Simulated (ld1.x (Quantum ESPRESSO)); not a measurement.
# Pseudopotential generation for bismuth: PAW, PBE

Aim: build the potential from the settings below, then test how well it stands in for the atom: other configurations, scattering, ghost states and the plane-wave cutoff that it needs.

Method: ld1.x (Quantum ESPRESSO) 7.5, PBE, scalar-relativistic.

## (1) The design

Typed settings, in words:

```
element                 : bismuth (Bi, Z = 83)
type                    : PAW
frozen core             : [Xe] 4f14 5d10
valence charge          : 5
reference configuration : 6s2 6p3
partial waves           : 6s (bound): rcut 1.70, rcutus 1.90 bohr; 6s channel at -0.4 Ry: rcut 1.70, rcutus 1.90 bohr; 6p (bound): rcut 2.15, rcutus 2.35 bohr; 6p channel at 1.15 Ry: rcut 2.15, rcutus 2.35 bohr; 6d channel at 0.35 Ry: rc 2.10 bohr
local potential         : the d channel
core correction         : Bessel-smoothed model core inside 1.95 bohr
augmentation charge     : PSQ, inside the norm-conserving radii
```

The outer shells as boxes (Hund's rule for the drawing; the calculation is spin-unpolarised):

```
[Xe] core
4f [↑↓][↑↓][↑↓][↑↓][↑↓][↑↓][↑↓]
5d [↑↓][↑↓][↑↓][↑↓][↑↓]
6s [↑↓]
6p [↑ ][↑ ][↑ ]
```

The nodes and maxima of the atom's own shells, from an earlier all-electron run, set the scale for the radii.

All-electron outer shells of the reference configuration (PBE, scalar-relativistic, ld1.x):

```json
{"shell": "5p", "level (eV)": "-95.86", "outermost node (bohr)": "0.48", "outermost maximum (bohr)": "0.86"}
{"shell": "5d", "level (eV)": "-27.08", "outermost node (bohr)": "0.51", "outermost maximum (bohr)": "1.03"}
{"shell": "6s", "level (eV)": "-14.48", "outermost node (bohr)": "0.98", "outermost maximum (bohr)": "1.88"}
{"shell": "6p", "level (eV)": "-4.57", "outermost node (bohr)": "1.14", "outermost maximum (bohr)": "2.44"}
```

## (2) Generating the potential

Bi.in reads:

```
 &input
   title='Bi', zed=83., rel=1, dft='PBE', iswitch=3,
   config='[Xe] 4f14 5d10 6s2 6p3 6d-2',
   nld=3, rlderiv=2.55, eminld=-3.0, emaxld=5.0, deld=0.02
 /
 &inputp
   pseudotype=3, lpaw=.true., tm=.true., lloc=2,
   nlcc=.true., new_core_ps=.true., rcore=1.95,
   which_augfun='PSQ', rmatch_augfun_nc=.true.,
   file_pseudopw='Bi.UPF', file_wfcaegen='ae.wfc', file_wfcncgen='nc.wfc', file_beta='beta', file_chi='chi', file_wfcusgen='us.wfc'
 /
5
6S  1  0   2.00   0.00  1.70  1.90  0.0
6S  1  0   0.00  -0.40  1.70  1.90  0.0
6P  2  1   3.00   0.00  2.15  2.35  0.0
6P  2  1   0.00   1.15  2.15  2.35  0.0
6D  3  2  -2.00   0.35  2.10  2.10  0.0
 &test
   configts(1)='6s2 6p3'
 /
```

Command:

```
$ ld1.x < Bi.in > Bi.out
```

The output, Bi.out (without the banner and most projector matrices):

```text
     Program LD1 v.7.5
     --------------------------- All-electron run ----------------------------

     Bi
     scalar relativistic calculation

     atomic number is 83.00
     dft =PBE   lsd =0 sic =0 latt =0  beta=0.20 tr2=1.0E-14
     Exchange-correlation= PBE
                           (   1   4   3   4   0   0   0)
     mesh =1283 r(mesh) = 100.09897 a.u. xmin = -7.00 dx = 0.01250
     1 Ry =  13.60569312 eV, c = 137.03599908

     n l     nl                  e(Ry)          e(Ha)          e(eV)
     1 0     1S 1( 2.00)     -6665.5073     -3332.7537    -90688.8472
     2 0     2S 1( 2.00)     -1197.5885      -598.7943    -16294.0217
     2 1     2P 1( 6.00)     -1024.1629      -512.0815    -13934.4465
     3 0     3S 1( 2.00)      -289.0843      -144.5421     -3933.1922
     3 1     3P 1( 6.00)      -239.5522      -119.7761     -3259.2741
     4 0     4S 1( 2.00)       -66.3549       -33.1775      -902.8047
     4 1     4P 1( 6.00)       -50.1307       -25.0653      -682.0624
     3 2     3D 1(10.00)      -189.8837       -94.9419     -2583.5000
     5 0     5S 1( 2.00)       -11.5973        -5.7987      -157.7897
     5 1     5P 1( 6.00)        -7.0454        -3.5227       -95.8579
     4 2     4D 1(10.00)       -31.6089       -15.8044      -430.0605
     4 3     4F 1(14.00)       -11.2154        -5.6077      -152.5933
     5 2     5D 1(10.00)        -1.9905        -0.9953       -27.0822
     6 0     6S 1( 2.00)        -1.0640        -0.5320       -14.4766
     6 1     6P 1( 3.00)        -0.3359        -0.1680        -4.5707

     final scf error:  3.7E-15 reached in  29 iterations

     Etot =  -43061.551493 Ry,  -21530.775746 Ha, -585882.255012 eV

     Ekin =   48864.622193 Ry,   24432.311096 Ha,  664837.054127 eV
     Encl = -107661.855134 Ry,  -53830.927567 Ha,-1464814.162009 eV
     Eh   =   16524.784288 Ry,    8262.392144 Ha,  224831.143949 eV
     Exc  =    -789.102840 Ry,    -394.551420 Ha,  -10736.291080 eV

     normalization and overlap integrals

     s(1S/1S) =  1.000000  <r> =   0.0158  <r2> =    0.0003  r(max) =   0.0096
     s(2S/2S) =  1.000000  <r> =   0.0665  <r2> =    0.0052  r(max) =   0.0561
     s(2P/2P) =  1.000000  <r> =   0.0605  <r2> =    0.0045  r(max) =   0.0471
     s(3S/3S) =  1.000000  <r> =   0.1716  <r2> =    0.0337  r(max) =   0.1582
     s(3P/3P) =  1.000000  <r> =   0.1737  <r2> =    0.0350  r(max) =   0.1582
     s(4S/4S) =  1.000000  <r> =   0.3770  <r2> =    0.1603  r(max) =   0.3565
     s(4P/4P) =  1.000000  <r> =   0.4026  <r2> =    0.1841  r(max) =   0.3748
     s(3D/3D) =  1.000000  <r> =   0.1575  <r2> =    0.0290  r(max) =   0.1295
     s(5S/5S) =  1.000000  <r> =   0.8309  <r2> =    0.7730  r(max) =   0.7739
     s(5P/5P) =  1.000000  <r> =   0.9481  <r2> =    1.0130  r(max) =   0.8553
     s(4D/4D) =  1.000000  <r> =   0.4225  <r2> =    0.2059  r(max) =   0.3795
     s(4F/4F) =  1.000000  <r> =   0.4410  <r2> =    0.2322  r(max) =   0.3434
     s(5D/5D) =  1.000000  <r> =   1.2346  <r2> =    1.7660  r(max) =   1.0316
     s(6S/6S) =  1.000000  <r> =   2.1725  <r2> =    5.3476  r(max) =   1.8798
     s(6P/6P) =  1.000000  <r> =   3.0603  <r2> =   10.8777  r(max) =   2.4441

     ------------------------ End of All-electron run ------------------------

     --------------------- Generating PAW atomic setup --------------------

      Generating local pot.: lloc=2, matching radius rcloc =   2.1000

      Computing core charge for nlcc:

       r > 1.95 : true rho core
      Core charge pseudized with two Bessel functions
      Integrated core pseudo-charge :  12.68
      Wfc-us  6S rcutus= 1.880  Estimated cut-off energy=    12.60 Ry
      Wfc-us  6S rcutus= 1.880  Estimated cut-off energy=    13.51 Ry
      Wfc-us  6P rcutus= 2.354  Estimated cut-off energy=    13.37 Ry
      Wfc-us  6P rcutus= 2.354  Estimated cut-off energy=    16.11 Ry

     Required augmentation: PSQ   radius:    2.350000

     Q pseudized with Bessel functions
     Expected ecutrho=      71.1338 due to l1=  0   l2=  1

     Estimated PAW energy = -796.005005 Ryd

     The PAW screened D coefficients
    -3.99357    -3.20988     0.00000     0.00000
    -3.20988    -2.58524     0.00000     0.00000
     0.00000     0.00000    -1.64608    -1.83612
     0.00000     0.00000    -1.83612    -2.05871

     The PAW descreened D coefficients (US)
    -0.93133    -0.83957     0.00000     0.00000
    -0.83957    -0.76506     0.00000     0.00000
     0.00000     0.00000    -0.06464    -0.65044
     0.00000     0.00000    -0.65044    -1.29293

     ------------------- End of pseudopotential generation -------------------

     [... the all-electron block is printed once more ...]


     Computing logarithmic derivative in   2.55341
     Computing logarithmic derivative in   2.55341
     Computing the partial wave expansion
     R is outside the sphere for l=    0 j= 0.00
     R is outside the sphere for l=    0 j= 0.00
     R is outside the sphere for l=    1 j= 0.00
     R is outside the sphere for l=    1 j= 0.00
       no projector for channel:   2

     ---------------------- Testing the pseudopotential ----------------------

     Bi
     scalar relativistic calculation

     atomic number is 83.00   valence charge is  5.00
     dft = SLA  PW   PBX  PBC   lsd =0 sic =0 latt =0  beta=0.20 tr2=1.0E-14
     mesh =1283 r(mesh) = 100.09897 xmin = -7.00 dx = 0.01250

     n l     nl             e AE (Ry)        e PS (Ry)    De AE-PS (Ry)
     1 0     6S   1( 2.00)       -1.06401       -1.06402        0.00000
     2 1     6P   1( 3.00)       -0.33594       -0.33594        0.00000

     eps = 5.1E-15  iter =  3

     Etot =  -43061.551493 Ry,  -21530.775746 Ha, -585882.255012 eV
     Etotps =  -796.005017 Ry,    -398.002509 Ha,  -10830.199991 eV

     Ekin =      31.277346 Ry,      15.638673 Ha,     425.549973 eV
     Encl =     -46.578682 Ry,     -23.289341 Ha,    -633.735248 eV
     Ehrt =       8.399155 Ry,       4.199578 Ha,     114.276331 eV
     Ecxc =    -789.102837 Ry,    -394.551419 Ha,  -10736.291048 eV
     (Ecc =     -17.761912 Ry,      -8.880956 Ha,    -241.663119 eV)

     ---------------------- End of pseudopotential test ----------------------
```

Run time: 1 s. Hardware: 1 thread of Neoverse-V2, shared host. (Generation and the later configuration tests together.)

Partial waves on a coarse radial grid (AE all-electron, PS pseudo):

```
r (bohr)    6p AE   6p PS    6s AE   6s PS
   0.118  -0.1242  0.0042  -0.1814  0.0359
   0.235   0.0976  0.0166   0.1709  0.0736
   0.353   0.1635  0.0369   0.1983  0.1156
   0.470  -0.0122  0.0642  -0.1216  0.1625
   0.588  -0.1938  0.0980  -0.3578  0.2160
   0.705  -0.2803  0.1367  -0.3923  0.2752
   0.822  -0.2724  0.1795  -0.2753  0.3398
   0.940  -0.1980  0.2255  -0.0801  0.4090
   1.058  -0.0883  0.2731   0.1330  0.4801
   1.175   0.0325  0.3208   0.3271  0.5498
   1.292   0.1508  0.3678   0.4881  0.6156
   1.410   0.2594  0.4136   0.6122  0.6751
   1.528   0.3535  0.4567   0.6994  0.7245
   1.645   0.4314  0.4961   0.7541  0.7611
   1.763   0.4950  0.5319   0.7827  0.7835
   1.880   0.5442  0.5629   0.7901  0.7901
   1.998   0.5814  0.5891   0.7811  0.7811
   2.115   0.6074  0.6097   0.7600  0.7600
   2.232   0.6243  0.6246   0.7304  0.7304
   2.350   0.6334  0.6334   0.6946  0.6946
   2.468   0.6359  0.6359   0.6550  0.6550
   2.585   0.6329  0.6329   0.6136  0.6136
   2.702   0.6254  0.6254   0.5716  0.5716
   2.820   0.6143  0.6143   0.5294  0.5294
   2.938   0.6002  0.6002   0.4882  0.4882
   3.055   0.5840  0.5840   0.4489  0.4489
```

## (3) Testing the new file in other configurations

Bi.test.in reads:

```
 &input
   title='Bi', zed=83., rel=1, dft='PBE', iswitch=2,
   config='[Xe] 4f14 5d10 6s2 6p3 6d-2'
 /
 &test
   file_pseudo='Bi.UPF', nconf=8,
   configts(1)='6s2 6p3',
   configts(2)='6s2 6p2',
   configts(3)='6s2 6p1',
   configts(4)='6s2 6p0',
   configts(5)='6s1 6p4',
   configts(6)='6s1 6p3',
   configts(7)='6s2 6p2.5',
   configts(8)='6s2 6p3.3'
 /
```

Command:

```
$ ld1.x < Bi.test.in > Bi.test.out
```

Bi.test.out, the pseudopotential blocks:

```text
     ---------------------- Testing the pseudopotential ----------------------

     Bi
     scalar relativistic calculation

     atomic number is 83.00   valence charge is  5.00
     dft =SLA  PW   PBX  PBC   lsd =0 sic =0 latt =0  beta=0.20 tr2=1.0E-14
     mesh =1283 r(mesh) = 100.09897 xmin = -7.00 dx = 0.01250

     n l     nl             e AE (Ry)        e PS (Ry)    De AE-PS (Ry)
     1 0     6S   1( 2.00)       -1.06401       -1.06402        0.00000
     2 1     6P   1( 3.00)       -0.33594       -0.33594        0.00000

     eps = 5.1E-15  iter =  3

     Etot =  -43061.551493 Ry,  -21530.775746 Ha, -585882.255013 eV
     Etotps =  -796.005017 Ry,    -398.002509 Ha,  -10830.199991 eV

     Ekin =      31.277346 Ry,      15.638673 Ha,     425.549973 eV
     Encl =     -46.578682 Ry,     -23.289341 Ha,    -633.735248 eV
     Ehrt =       8.399155 Ry,       4.199578 Ha,     114.276331 eV
     Ecxc =    -789.102837 Ry,    -394.551419 Ha,  -10736.291048 eV
     (Ecc =     -17.761912 Ry,      -8.880956 Ha,    -241.663119 eV)

     ---------------------- End of pseudopotential test ----------------------

     ---------------------- Testing the pseudopotential ----------------------

     Bi
     [...]
     n l     nl             e AE (Ry)        e PS (Ry)    De AE-PS (Ry)
     1 0     6S   1( 2.00)       -1.62502       -1.62945        0.00442
     2 1     6P   1( 2.00)       -0.84073       -0.84294        0.00221

     eps = 3.2E-15  iter = 12

     Etot =  -43060.969920 Ry,  -21530.484960 Ha, -585874.342311 eV
     Etotps =  -795.422351 Ry,    -397.711175 Ha,  -10822.272410 eV
     dEtot_ae =       0.581573 Ry
     dEtot_ps =       0.582666 Ry,   Delta E=      -0.001094 Ry

     [...]
     ---------------------- End of pseudopotential test ----------------------

     ---------------------- Testing the pseudopotential ----------------------

     Bi
     [...]
     n l     nl             e AE (Ry)        e PS (Ry)    De AE-PS (Ry)
     1 0     6S   1( 2.00)       -2.25679       -2.27196        0.01517  !
     2 1     6P   1( 1.00)       -1.41074       -1.41979        0.00904  !

     eps = 7.3E-15  iter = 10

     Etot =  -43059.849300 Ry,  -21529.924650 Ha, -585859.095501 eV
     Etotps =  -794.296046 Ry,    -397.148023 Ha,  -10806.948248 eV
     dEtot_ae =       1.702193 Ry
     dEtot_ps =       1.708972 Ry,   Delta E=      -0.006779 Ry

     [...]
     ---------------------- End of pseudopotential test ----------------------
```

5 tests gave no usable energy difference (6s2 6p0; 6s1 6p4; 6s1 6p3; 6s2 6p2.5; others); the test run stopped with "negative rho".

The tests as a table, with energies relative to 6s2 6p3.

| valence configuration | charge | ΔE all-electron (eV) | error AE − PS (meV) |
| --- | --- | --- | --- |
| 6s2 6p2 | +1 | 7.913 | -15 |
| 6s2 6p1 | +2 | 23.160 | -92 |

## (4) Logarithmic derivatives

Taken from the files of the generation run. The phase is arctan(r·u′/u) with u = r·R, unwrapped, with energies in Ry. A pole is an energy at which the radial function vanishes at the test radius. The pseudo phase is shifted by a multiple of π to meet the all-electron one at the reference energy. Levels narrower than the energy grid can be missing from the poles. Left out: s, p, where the overlap operator is not positive , so their phases aren't trusted. The last column is the largest difference on the grid between −1 and +1 Ry.

```tsv
channel	radius (bohr)	reference (Ry)	poles AE	poles PS	window around the reference with phases within 0.05 rad (Ry)	largest difference near zero (rad)
d	2.55	0.35	-1.86	0.49	-0.7 to 0.5	3.068
```

Phases (rad) along the scan:

```csv
E (Ry),d AE,d PS
-3.00,1.305,-1.788
-2.52,1.221,-1.803
-2.04,-0.955,-1.821
-1.56,-1.723,-1.844
-1.08,-1.804,-1.873
-0.60,-1.864,-1.911
-0.12,-1.937,-1.963
0.36,-2.048,-2.049
0.84,-2.257,-5.278
1.32,-2.741,-5.468
1.80,-3.615,-5.807
2.28,-4.173,-6.363
2.76,-4.409,-6.920
3.24,-4.529,-7.259
3.72,-4.601,-7.446
4.20,-4.652,-7.558
4.68,-4.690,-7.631
```

## (5) Cutoff and ghost test in a Bessel basis

A separate test, outside the generator: the pseudo-atom's Hamiltonian at the reference potential is diagonalised in spherical Bessel functions j_l(qr) that vanish at 20 bohr, with q² up to the cutoff.

No cutoffs are read. The overlap operator is not positive in s, p (lowest eigenvalue -63.649), so the test is not defined there. The ghost test is not conclusive.

## (6) Results

| quantity | value |
| --- | --- |
| cutoffs | not determined |
| bound ghosts | not determined |
| largest test error (AE − PS) | -92 meV, for 6s2 6p1 (5 tests unsolved) |
| largest phase difference near zero energy, channels read | 3.068 rad |
| lowest eigenvalue of the overlap (Bessel basis) | -63.649 (p) |
| density cutoff estimated by the generator | 71 Ry |

What this shows: The overlap operator is not positive definite in s, p, so a plane-wave run would break down once the basis is large enough. The worst unpolarised test, 6s2 6p1, is off by 92 meV on 23.2 eV; by total energies transferability rates as fair where solved. The test run broke off, so later configurations gave nothing; the verdict rests on few tests. No cutoffs are read. Ghosts could not be judged. Near zero energy the largest phase difference among the channels read is 3.07 rad, in the d channel. A step near π is an extra or missing state, not a misfit of shape. The pseudo curves have a pole with no partner nearby in the atom's: d at 0.49 Ry. At positive energy that is a spurious or a displaced resonance. These are tests on the free atom; a crystal test is still owed.
